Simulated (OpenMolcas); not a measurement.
# A workflow on C4H3NO4Re (Re(CO)4(NH3)), part 2 of 2

OpenMolcas 26.06. Earlier steps stand in the parts before.

### Step 4. The quartet: the energy at CASPT2[IPEA 0](7,5)/ANO-RCC-VDZ (DKH2, RICD fitting, ipea shift 0 Eh, pt2 variant SS) (run 7)

The input, step7.inp:

```
* C4H3NO4Re CASPT2

&GATEWAY
 BasisSet
 Re.ANO-RCC-VDZ....
 Re1 -0.464040 -0.006650 0.228340 angstrom
 End of Basis
 BasisSet
 C.ANO-RCC-VDZ....
 C2 -0.472540 -0.036320 2.202260 angstrom
 C8 -0.392980 1.951830 0.198230 angstrom
 C10 -2.102320 -0.003840 -0.870520 angstrom
 C12 -0.360100 -1.961980 0.139300 angstrom
 End of Basis
 BasisSet
 O.ANO-RCC-VDZ....
 O3 -0.572270 -0.054920 3.347480 angstrom
 O9 -0.329760 3.093360 0.163630 angstrom
 O11 -3.103570 -0.003210 -1.436220 angstrom
 O13 -0.279320 -3.100790 0.070150 angstrom
 End of Basis
 BasisSet
 N.ANO-RCC-VDZ....
 N4 1.779060 0.027570 -0.888170 angstrom
 End of Basis
 BasisSet
 H.ANO-RCC-VDZ....
 H5 1.666390 -0.014850 -1.898940 angstrom
 H6 2.342320 -0.768180 -0.596110 angstrom
 H7 2.289130 0.877980 -0.659420 angstrom
 End of Basis
 RICD

&SEWARD
 Relativistic
 R02E00

&RASSCF
 FileOrb
 $CurrDir/step2.RasOrb
 Spin
 4
 Nactel
 7 0 0
 Inactive
 67
 Ras2
 5
 OrbListing
 Few
 OrbAppear
 Compact

&CASPT2
 IPEA
 0
 Imaginary
 0.1
```

On the command line:

```bash
export MOLCAS_MEM=1860
pymolcas step7.inp > step7.log
```

Log, cut to the lines that bear on the results:

```text
--- Start Module: gateway ---
[...]
--- Stop Module: gateway /rc=_RC_ALL_IS_WELL_ ---
[...]
      Basis functions          146
[...]
--- Start Module: rasscf ---
[...]
      Number of active orbitals                  5
[...]
      Spin quantum number                      1.5
[...]
      Active orbitals                            5
[...]
      Number of CSFs                            10
[...]
      Number of root(s) required                 1
[...]
      Convergence after 27 iterations
[...]
      printout of CI-coefficients larger than  0.05 for root  1
      energy=  -17183.864103
      conf/sym  11111     Coeff  Weight
             1  22uuu   0.99864 0.99728
            10  uuu22  -0.05215 0.00272
      Natural orbitals and occupation numbers for root  1
      sym 1:   1.997280   1.997280   1.000000   1.002720   1.002720
      ************************************************************************************************************************
      *                                                    Final results                                                     *
[...]
::    RASSCF root number  1 Total energy: -17183.86410327
[...]
      Total electronic charge=  141.000000
      Total            charge=   -0.000000
[...]
      Dipole Moment (debye):
      Origin of the operator (angstrom)=   -0.5189   -0.0076    0.2577
                   X=  3.1442E+00               Y=  4.5913E-02               Z= -1.5974E+00           Total=  3.5270E+00
      Quadrupole Moment (debye*angstrom):
[...]
--- Stop Module: rasscf /rc=_RC_ALL_IS_WELL_ ---
[...]
--- Start Module: caspt2 ---
[...]
      E2 (Variational):          -1.4232180493
      Total energy:          -17185.2873213208
[...]
      Reference weight:           0.62378
[...]
::    CASPT2 Root  1     Total energy: -17185.28732132
[...]
--- Stop Module: caspt2 /rc=_RC_ALL_IS_WELL_ ---
[...]
```

Wall time 89 s (1 thread of Arm Neoverse V2, shared host); peak memory 0.61 GiB.

Runs 8 to 9 aren't shown in full; the table further down has their settings and results.

### Step 5. The energy at SC-NEVPT2(7,5)/ANO-RCC-VDZ (DKH2, RICD fitting, pt2 variant SC-NEVPT2) (run 10)

The input, step10.input:

```
&GATEWAY
  BASISSET
  Re.ANO-RCC-VDZ....
  Re1 -0.464040 -0.006650 0.228340 angstrom
  End of Basis
  BASISSET
  C.ANO-RCC-VDZ....
  C2 -0.472540 -0.036320 2.202260 angstrom
  C8 -0.392980 1.951830 0.198230 angstrom
  C10 -2.102320 -0.003840 -0.870520 angstrom
  C12 -0.360100 -1.961980 0.139300 angstrom
  End of Basis
  BASISSET
  O.ANO-RCC-VDZ....
  O3 -0.572270 -0.054920 3.347480 angstrom
  O9 -0.329760 3.093360 0.163630 angstrom
  O11 -3.103570 -0.003210 -1.436220 angstrom
  O13 -0.279320 -3.100790 0.070150 angstrom
  End of Basis
  BASISSET
  N.ANO-RCC-VDZ....
  N4 1.779060 0.027570 -0.888170 angstrom
  End of Basis
  BASISSET
  H.ANO-RCC-VDZ....
  H5 1.666390 -0.014850 -1.898940 angstrom
  H6 2.342320 -0.768180 -0.596110 angstrom
  H7 2.289130 0.877980 -0.659420 angstrom
  End of Basis
  RICD

&SEWARD
  RELATIVISTIC
  R02E00

&RASSCF
  FILEORB
  $CurrDir/step2.RasOrb
  SPIN
  2
  NACTEL
  7 0 0
  INACTIVE
  67
  RAS2
  5
  ORBLISTING
  Few
  ORBAPPEAR
  Compact

&CASPT2
  SC-NEVPT2
```

On the command line:

```bash
export MOLCAS_MEM=1860
pymolcas step10.input > step10.log
```

Log, cut to the lines that bear on the results:

```text
--- Start Module: gateway ---
[...]
--- Stop Module: gateway /rc=_RC_ALL_IS_WELL_ ---
[...]
      Basis functions          146
[...]
--- Start Module: rasscf ---
[...]
      Number of active orbitals                  5
[...]
      Spin quantum number                      0.5
[...]
      Active orbitals                            5
[...]
      Number of CSFs                            40
[...]
      Number of root(s) required                 1
[...]
      Convergence after 97 iterations
[...]
      printout of CI-coefficients larger than  0.05 for root  1
      energy=  -17183.955546
      conf/sym  11111     Coeff  Weight
             1  222u0  -0.98701 0.97419
            16  220u2  -0.15025 0.02257
      Natural orbitals and occupation numbers for root  1
      sym 1:   1.998164   1.996940   1.953579   1.000471   0.050846
      ************************************************************************************************************************
      *                                                    Final results                                                     *
[...]
::    RASSCF root number  1 Total energy: -17183.95554565
[...]
      Total electronic charge=  141.000000
      Total            charge=   -0.000000
[...]
      Dipole Moment (debye):
      Origin of the operator (angstrom)=   -0.5189   -0.0076    0.2577
                   X=  7.0402E+00               Y= -4.8581E-01               Z= -4.4856E+00           Total=  8.3619E+00
      Quadrupole Moment (debye*angstrom):
[...]
--- Stop Module: rasscf /rc=_RC_ALL_IS_WELL_ ---
[...]
--- Start Module: caspt2 ---
[...]
      E2 (Variational):          -1.3832972311
[...]
      E2 (Variational):          -1.3811916485
      Total energy:          -17185.3367372987
[...]
      Reference weight:           0.64093
[...]
::    SC-NEVPT2 Root  1     Total energy: -17185.33673730
[...]
--- Stop Module: caspt2 /rc=_RC_ALL_IS_WELL_ ---
[...]
```

Wall time 2.9 min (1 thread of Arm Neoverse V2, shared host); peak memory 0.61 GiB.

### Step 6. The series

```tsv
run	level	integral approximation	task	partner	energy (Eh)	dipole moment (D) of the reference	wall time
1	ROHF/ANO-RCC-MB (DKH2)	none	energy	base	-17183.406384	8.40	77 s
2	CASSCF(7,5)/ANO-RCC-VDZ (DKH2, RICD fitting, 10 states averaged)	RICD	excited	base	-17183.925180	8.73	2.4 min
3	CASSCF(7,5)/ANO-RCC-VDZ (DKH2, RICD fitting, multiplet size 2, 10 states averaged)	RICD	magnetism	base	-17183.925181	–	48 s
4	CASPT2[IPEA 0](7,5)/ANO-RCC-VDZ (DKH2, RICD fitting, ipea shift 0 Eh, multiplet size 2, pt2 variant SS, 10 states averaged)	RICD	magnetism	base	-17185.362801	–	2 min
5	SC-NEVPT2(7,5)/ANO-RCC-VDZ (DKH2, RICD fitting, pt2 variant QD-SC-NEVPT2, 10 states averaged)	RICD	excited	base	-17185.344478	8.73	98 s
6	MC-PDFT[ftBLYP](7,5)/ANO-RCC-VDZ (DKH2, RICD fitting, 10 states averaged)	RICD	excited	base	-17194.580566	8.73	98 s
7	CASPT2[IPEA 0](7,5)/ANO-RCC-VDZ (DKH2, RICD fitting, ipea shift 0 Eh, pt2 variant SS)	RICD	energy	other spin	-17185.287321	3.53	89 s
8	SC-NEVPT2(7,5)/ANO-RCC-VDZ (DKH2, RICD fitting, pt2 variant SC-NEVPT2)	RICD	energy	other spin	-17185.242074	3.53	84 s
9	CASPT2[IPEA 0](7,5)/ANO-RCC-VDZ (DKH2, RICD fitting, ipea shift 0 Eh, pt2 variant SS)	RICD	energy	base	-17185.350374	8.36	3.2 min
10	SC-NEVPT2(7,5)/ANO-RCC-VDZ (DKH2, RICD fitting, pt2 variant SC-NEVPT2)	RICD	energy	base	-17185.336737	8.36	2.9 min
```

### Step 7. Summary of results

This closing draws on all 2 parts.

```
                                                          quantity            value
                  run 10, SC-NEVPT2(7,5)/ANO-RCC-VDZ: total energy  -17185.33674 Eh
run 10, SC-NEVPT2(7,5)/ANO-RCC-VDZ: dipole moment (CASSCF density)           8.36 D
```

**Reading.** In run 1 the basis is minimal, so the values are rough. All runs together took 19 min, the longest 3.2 min.
